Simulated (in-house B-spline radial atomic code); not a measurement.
# Ra⁵⁺: excited configurations

How much energy does it take to promote electrons of Ra⁵⁺ to other shells? Each configuration is solved by itself and compared with the reference.

Program: in-house B-spline radial atomic code version 1. Level of theory: scalar-relativistic (spin-free one-electron X2C) wB97X, spin-polarised, spherical density, exact exchange averaged over the configuration, Fermi nucleus, basis-set limit. These are calculated values, not measurements, unless marked.

## Step 1: The system

- element: radium (Z = 88)
- charge: +5
- electrons: 83
- configuration: [Xe] 4f14 5d10 6s2 6p3
- Hamiltonian: scalar-relativistic (X2C)
- nucleus: Fermi, rms radius 5.721 fm

The outer shells:

[Xe] 4f14 5d10 6s2 6p3
```
[Xe] core
4f [↑↓][↑↓][↑↓][↑↓][↑↓][↑↓][↑↓]
5d [↑↓][↑↓][↑↓][↑↓][↑↓]
6s [↑↓]
6p [↑ ][↑ ][↑ ]
```

Where spins are not typed, each open shell is filled with up spins first.

## Step 2: The base configuration

Settings, as recorded:

```ini
Z = 88
electrons = 83.0
configuration = [Xe] 4f14 5d10 6s2 6p3
hamiltonian = x2c
method = wb97x
spin_polarised = True
nucleus = fermi
rms_radius = 5.7211
mass_number = 226
atomic_mass = 226.025408186
speed_of_light = 137.035999084
exact_exchange = averaged over the configuration
```

Started as:

```
python run_scf.py task.json out
```

One command runs all members of the session, one after another, from task.json.

The program writes no log. Results of the run, from its result record (rounded, main fields):

```text
status: converged
scf [iteration, energy, orbital gradient]:
  - [1, -24971.5041684, 1.18]
  - [2, -24976.7362245, 0.21]
  - [3, -24977.4590889, 0.0614]
  - [4, -24977.5145499, 0.0217]
  - [5, -24977.5218813, 0.00687]
  - [6, -24977.5225703, 0.00076]
  - [7, -24977.522577, 0.000357]
  - [8, -24977.5225791, 4.11e-05]
  - [9, -24977.5225791, 2.21e-06]
  - [10, -24977.5225791, 2.09e-07]
energy [hartree]: {"total": -24977.5225791, "kinetic": 29932.4775194, "nuclear": -63760.8878637, "coulomb": 9298.557124, "exact_exchange": -80.9959197168, "xc": -366.67343905}
orbitals [hartree, bohr; first row names the columns]:
  - ["name", "occ", "eps", "<r>", "<r^2>", "<1/r>", "r_max"]
  - ["1s up", 1.0, -3817.8936, 0.013649, 0.00026718, 129.5, 0.0077286]
  - ["1s down", 1.0, -3817.8884, 0.013649, 0.00026718, 129.5, 0.0077286]
  - ["2s up", 1.0, -704.15861, 0.060222, 0.0043678, 30.793, 0.051438]
  - ["2s down", 1.0, -704.15623, 0.060222, 0.0043678, 30.793, 0.051439]
  - ["2p up", 3.0, -597.80935, 0.055621, 0.0038063, 23.343, 0.042832]
  - ["2p down", 3.0, -597.8049, 0.055621, 0.0038063, 23.342, 0.042832]
  - ["3s up", 1.0, -176.71109, 0.15717, 0.028423, 10.934, 0.14605]
  - ["3s down", 1.0, -176.70765, 0.15717, 0.028423, 10.934, 0.14605]
  - ["3p up", 3.0, -146.60075, 0.15998, 0.029813, 8.9892, 0.14705]
  - ["3p down", 3.0, -146.59642, 0.15999, 0.029813, 8.9891, 0.14705]
  - ["3d up", 5.0, -116.84177, 0.14622, 0.025013, 8.1937, 0.1203]
  - ["3d down", 5.0, -116.8386, 0.14622, 0.025013, 8.1937, 0.1203]
  - ["4s up", 1.0, -45.137822, 0.34377, 0.13353, 4.583, 0.32657]
  - ["4s down", 1.0, -45.131914, 0.34377, 0.13353, 4.5828, 0.32658]
  - ["4p up", 3.0, -35.190956, 0.36715, 0.15327, 3.887, 0.34562]
  - ["4p down", 3.0, -35.184415, 0.36714, 0.15326, 3.8869, 0.34564]
  - ["4d up", 5.0, -24.037465, 0.38409, 0.17001, 3.4558, 0.35074]
  - ["4d down", 5.0, -24.031691, 0.38403, 0.16995, 3.4562, 0.35075]
  - ["5s up", 1.0, -11.064863, 0.73306, 0.60073, 1.9569, 0.69074]
  - ["5s down", 1.0, -11.047076, 0.73345, 0.60128, 1.9552, 0.69107]
  - ["5p up", 3.0, -8.0554841, 0.82258, 0.75971, 1.6519, 0.76365]
  - ["5p down", 3.0, -8.0397438, 0.82271, 0.75956, 1.6505, 0.76445]
  - ["4f up", 7.0, -12.212315, 0.38766, 0.17711, 3.0863, 0.30823]
  - ["4f down", 7.0, -12.206505, 0.38757, 0.17703, 3.0869, 0.30822]
  - ["5d up", 5.0, -4.6011345, 0.99009, 1.1147, 1.3303, 0.87977]
  - ["5d down", 5.0, -4.5807095, 0.98404, 1.0994, 1.3371, 0.87937]
  - ["6s up", 1.0, -3.2456995, 1.6143, 2.8927, 0.82122, 1.5032]
  - ["6s down", 1.0, -3.1092437, 1.6062, 2.8687, 0.83033, 1.4907]
  - ["6p up", 3.0, -2.4438381, 1.87, 3.8825, 0.68972, 1.7408]
sum_r [bohr^k]: {"-1": 759.5216, "1": 40.47921, "2": 40.12283}
```

Run time: 4.4 s. Hardware: 1 thread, shared host.

## Step 3: Run with [Kr] 4d9 4f14 5s2 5p6 5d10 6s2 6p3 6d1

Changes to the settings of step 2:

```diff
@@ -2,3 +2,3 @@
 electrons = 83.0
-configuration = [Xe] 4f14 5d10 6s2 6p3
+configuration = [Kr] 4d9 4f14 5s2 5p6 5d10 6s2 6p3 6d1
 hamiltonian = x2c
```

From the record:

```text
status: converged
scf [iteration, energy, orbital gradient]:
  - [1, -24946.5838417, 1.17]
  - [2, -24953.059184, 0.307]
  - [3, -24954.7213335, 0.0765]
  - [4, -24954.8105678, 0.0265]
  - [5, -24954.8209831, 0.00877]
  - [6, -24954.8220397, 0.00132]
  - [7, -24954.8220686, 0.000495]
  - [8, -24954.822072, 6.4e-05]
  - [9, -24954.822072, 2.41e-06]
  - [10, -24954.822072, 3.1e-07]
energy [hartree]: {"total": -24954.822072, "kinetic": 29910.8702082, "nuclear": -63640.5302726, "coulomb": 9219.97893391, "exact_exchange": -80.079896098, "xc": -365.061045497}
orbitals [hartree, bohr; first row names the columns]:
  - ["name", "occ", "eps", "<r>"]
  - ["1s up", 1.0, -3819.287, 0.013649]
  - ["1s down", 1.0, -3819.2806, 0.013649]
  - ["2s up", 1.0, -705.57472, 0.06022]
  - ["2s down", 1.0, -705.52772, 0.060218]
  - ["2p up", 3.0, -599.22796, 0.055618]
  - ["2p down", 3.0, -599.18335, 0.055616]
  - ["3s up", 1.0, -177.9664, 0.15714]
  - ["3s down", 1.0, -177.94302, 0.15713]
  - ["3p up", 3.0, -147.85533, 0.15994]
  - ["3p down", 3.0, -147.8286, 0.15993]
  - ["3d up", 5.0, -118.12465, 0.14615]
  - ["3d down", 5.0, -118.08141, 0.14618]
  - ["4s up", 1.0, -46.236308, 0.34293]
  - ["4s down", 1.0, -46.13518, 0.34295]
  - ["4p up", 3.0, -36.255007, 0.36585]
  - ["4p down", 3.0, -36.146704, 0.36593]
  - ["4d up", 5.0, -25.078004, 0.38184]
  - ["4d down", 4.0, -24.994294, 0.38231]
  - ["4f up", 7.0, -13.239495, 0.38301]
  - ["4f down", 7.0, -13.160242, 0.38314]
  - ["5s up", 1.0, -11.651021, 0.72398]
  - ["5s down", 1.0, -11.610851, 0.7251]
  - ["5p up", 3.0, -8.568793, 0.80887]
  - ["5p down", 3.0, -8.5363474, 0.80993]
  - ["5d up", 5.0, -5.0141406, 0.96139]
  - ["5d down", 5.0, -4.9821729, 0.95679]
  - ["6s up", 1.0, -3.4495051, 1.5724]
  - ["6s down", 1.0, -3.2933444, 1.5592]
  - ["6p up", 3.0, -2.6122475, 1.8162]
  - ["6d up", 1.0, -1.6876528, 2.3146]
sum_r [bohr^k]: {"-1": 758.159, "1": 41.69081, "2": 44.05552}
energy_minus_base [hartree]: 22.700507
```

Wall time 4.1 s (1 thread, shared host).

energy_minus_base is the energy less that of the reference run.

## Step 4: Configuration [Kr] 4d10 4f14 5s2 5p5 5d10 6s2 6p3 7s1

Changes to the settings of step 3:

```diff
@@ -2,3 +2,3 @@
 electrons = 83.0
-configuration = [Kr] 4d9 4f14 5s2 5p6 5d10 6s2 6p3 6d1
+configuration = [Kr] 4d10 4f14 5s2 5p5 5d10 6s2 6p3 7s1
 hamiltonian = x2c
```

From the record:

```text
status: converged
scf [iteration, energy, orbital gradient]:
  - [1, -24963.3050002, 1.18]
  - [2, -24969.7917465, 0.239]
  - [3, -24970.7434352, 0.0691]
  - [4, -24970.8139009, 0.0254]
  - [5, -24970.8234731, 0.00763]
  - [6, -24970.8242902, 0.000866]
  - [7, -24970.8242997, 0.000476]
  - [8, -24970.8243025, 5.15e-05]
  - [9, -24970.8243025, 7.59e-06]
  - [10, -24970.8243025, 1.31e-06]
  - [11, -24970.8243025, 5.58e-08]
energy [hartree]: {"total": -24970.8243025, "kinetic": 29925.2694672, "nuclear": -63702.9436246, "coulomb": 9253.30103298, "exact_exchange": -80.5274338636, "xc": -365.923744177}
orbitals [hartree, bohr; first row names the columns]:
  - ["name", "occ", "eps", "<r>"]
  - ["1s up", 1.0, -3818.5596, 0.013649]
  - ["1s down", 1.0, -3818.543, 0.013649]
  - ["2s up", 1.0, -704.78527, 0.060221]
  - ["2s down", 1.0, -704.77638, 0.060221]
  - ["2p up", 3.0, -598.4402, 0.055619]
  - ["2p down", 3.0, -598.42568, 0.05562]
  - ["3s up", 1.0, -177.31786, 0.15717]
  - ["3s down", 1.0, -177.3064, 0.15717]
  - ["3p up", 3.0, -147.20774, 0.15998]
  - ["3p down", 3.0, -147.19399, 0.15998]
  - ["3d up", 5.0, -117.4487, 0.14622]
  - ["3d down", 5.0, -117.4381, 0.14622]
  - ["4s up", 1.0, -45.730131, 0.34371]
  - ["4s down", 1.0, -45.710004, 0.34372]
  - ["4p up", 3.0, -35.780652, 0.36706]
  - ["4p down", 3.0, -35.75941, 0.3671]
  - ["4d up", 5.0, -24.625044, 0.38393]
  - ["4d down", 5.0, -24.60621, 0.38373]
  - ["4f up", 7.0, -12.797745, 0.38719]
  - ["4f down", 7.0, -12.77828, 0.38678]
  - ["5s up", 1.0, -11.596216, 0.72948]
  - ["5s down", 1.0, -11.490587, 0.72986]
  - ["5p up", 3.0, -8.5555881, 0.81588]
  - ["5p down", 2.0, -8.4783938, 0.81675]
  - ["5d up", 5.0, -5.0431989, 0.9708]
  - ["5d down", 5.0, -4.9669766, 0.96879]
  - ["6s up", 1.0, -3.5039899, 1.5639]
  - ["6s down", 1.0, -3.3471946, 1.5602]
  - ["6p up", 3.0, -2.6495256, 1.8155]
  - ["7s up", 1.0, -1.5187887, 3.0356]
sum_r [bohr^k]: {"-1": 758.8679, "1": 42.20848, "2": 48.07148}
energy_minus_base [hartree]: 6.69827661
```

Run time: 4.6 s. Hardware: 1 thread, shared host.

## Step 5: Configuration [Xe] 4f14 5d10 6s1 6p4

Changes to the settings of step 4:

```diff
@@ -2,3 +2,3 @@
 electrons = 83.0
-configuration = [Kr] 4d10 4f14 5s2 5p5 5d10 6s2 6p3 7s1
+configuration = [Xe] 4f14 5d10 6s1 6p4
 hamiltonian = x2c
```

From the record:

```text
status: converged
scf [iteration, energy, orbital gradient]:
  - [1, -24970.6903581, 1.18]
  - [2, -24975.9426351, 0.214]
  - [3, -24976.7079363, 0.0608]
  - [4, -24976.7661081, 0.0211]
  - [5, -24976.7735917, 0.00664]
  - [6, -24976.7743256, 0.000758]
  - [7, -24976.7743322, 0.00034]
  - [8, -24976.7743342, 3.96e-05]
  - [9, -24976.7743342, 1.8e-06]
  - [10, -24976.7743342, 1.78e-07]
energy [hartree]: {"total": -24976.7743342, "kinetic": 29930.8291863, "nuclear": -63753.2641232, "coulomb": 9293.08579924, "exact_exchange": -80.8216243428, "xc": -366.603572199}
orbitals [hartree, bohr; first row names the columns]:
  - ["name", "occ", "eps", "<r>"]
  - ["1s up", 1.0, -3817.9649, 0.013649]
  - ["1s down", 1.0, -3817.9572, 0.013649]
  - ["2s up", 1.0, -704.22597, 0.060222]
  - ["2s down", 1.0, -704.22203, 0.060222]
  - ["2p up", 3.0, -597.87595, 0.055621]
  - ["2p down", 3.0, -597.87144, 0.055621]
  - ["3s up", 1.0, -176.77877, 0.15717]
  - ["3s down", 1.0, -176.77379, 0.15717]
  - ["3p up", 3.0, -146.66825, 0.15998]
  - ["3p down", 3.0, -146.66358, 0.15999]
  - ["3d up", 5.0, -116.90918, 0.14622]
  - ["3d down", 5.0, -116.90568, 0.14622]
  - ["4s up", 1.0, -45.205445, 0.34377]
  - ["4s down", 1.0, -45.197366, 0.34378]
  - ["4p up", 3.0, -35.258476, 0.36715]
  - ["4p down", 3.0, -35.251064, 0.36713]
  - ["4d up", 5.0, -24.104887, 0.38408]
  - ["4d down", 5.0, -24.098018, 0.38402]
  - ["5s up", 1.0, -11.130022, 0.73296]
  - ["5s down", 1.0, -11.108467, 0.7335]
  - ["5p up", 3.0, -8.1198071, 0.82234]
  - ["5p down", 3.0, -8.1012736, 0.82153]
  - ["4f up", 7.0, -12.279669, 0.38764]
  - ["4f down", 7.0, -12.272834, 0.38754]
  - ["5d up", 5.0, -4.6628633, 0.98861]
  - ["5d down", 5.0, -4.6358538, 0.98164]
  - ["6s up", 1.0, -3.2882254, 1.6064]
  - ["6p up", 3.0, -2.4769237, 1.8587]
  - ["6p down", 1.0, -2.375863, 1.8966]
sum_r [bohr^k]: {"-1": 759.4286, "1": 40.70345, "2": 41.02693}
energy_minus_base [hartree]: 0.748244875
```

Wall time 3.5 s (1 thread, shared host).

(Continued in part 2 of 2.)
